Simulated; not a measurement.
**LuSb: a single-point run**

The task is a single-point run on LuSb. The structure is shown as the input types it. The cell is built on a prototype (CsCl type) and needn't be the phase found in nature.

Computed with an electronic-structure code (density functional or hybrid calculation with the settings of its input, plane waves (as first typed), unless a step's input says otherwise).

1 further run of the same task is left out (for a known fault of the program).

**1. The system as given**

The structure is cubic, space group Pm-3m (No. 221). The conventional cell has a = 3.731 Å, b = 3.731 Å, c = 3.731 Å, α = 90.00°, β = 90.00°, γ = 90.00°. Around Lu (site symmetry m-3m) lie 8 Sb at 3.23 Å. Sb (site symmetry m-3m) has 8 Lu at 3.23 Å as nearest neighbours.

The input asks for a charge of -2 e on the cell.

As a file:

```
Lu Sb
1.0
     3.73115    0.00000    0.00000
     0.00000    3.73115    0.00000
     0.00000    0.00000    3.73115
Lu Sb
1 1
Direct
  0.00000 0.00000 0.00000
  0.50000 0.50000 0.50000
```

**2. Input and run**

File input.yaml:

```yaml
crystal:
  lattice:
    - [3.7311542711, 0.0, 0.0]
    - [0.0, 3.7311542711, 0.0]
    - [0.0, 0.0, 3.7311542711]
  atoms:
    - { symbol: Lu, position: [0.0, 0.0, 0.0] }
    - { symbol: Sb, position: [0.5, 0.5, 0.5] }
kpoints:
  mp_grid: { grid: [6, 6, 6] }
hamiltonian:
  xc: pbe
scf:
  occupations: { method: fermi_dirac, width: 0.02 }
  n_extra_bands: 4
  max_iter: 65
output:
  forces: true
  stress: true
  eigenvalues: true
total_charge: -2
```

Launch:

```console
$ dft run input.yaml --threads 4 --pin off --max-ram 3686MiB --backend cpu --events-out ev --progress --plain --runs-dir out
```

What happens when this is run?

The run converged and reported no error. It gives a pressure of -21 GPa, which is large.

In the input, total_charge is -2. The net charge is not the one intended, so the run treats another number of electrons.

The test: delete total_charge (the default then holds).

Time and hardware: of two timed runs behind this (inputs of 2 atoms), the shorter needed 2.1 s of wall time and the longer 3.2 s, on 4 threads (processor not recorded). Among them: PBE single point, 2.1 s. The program was a development build.
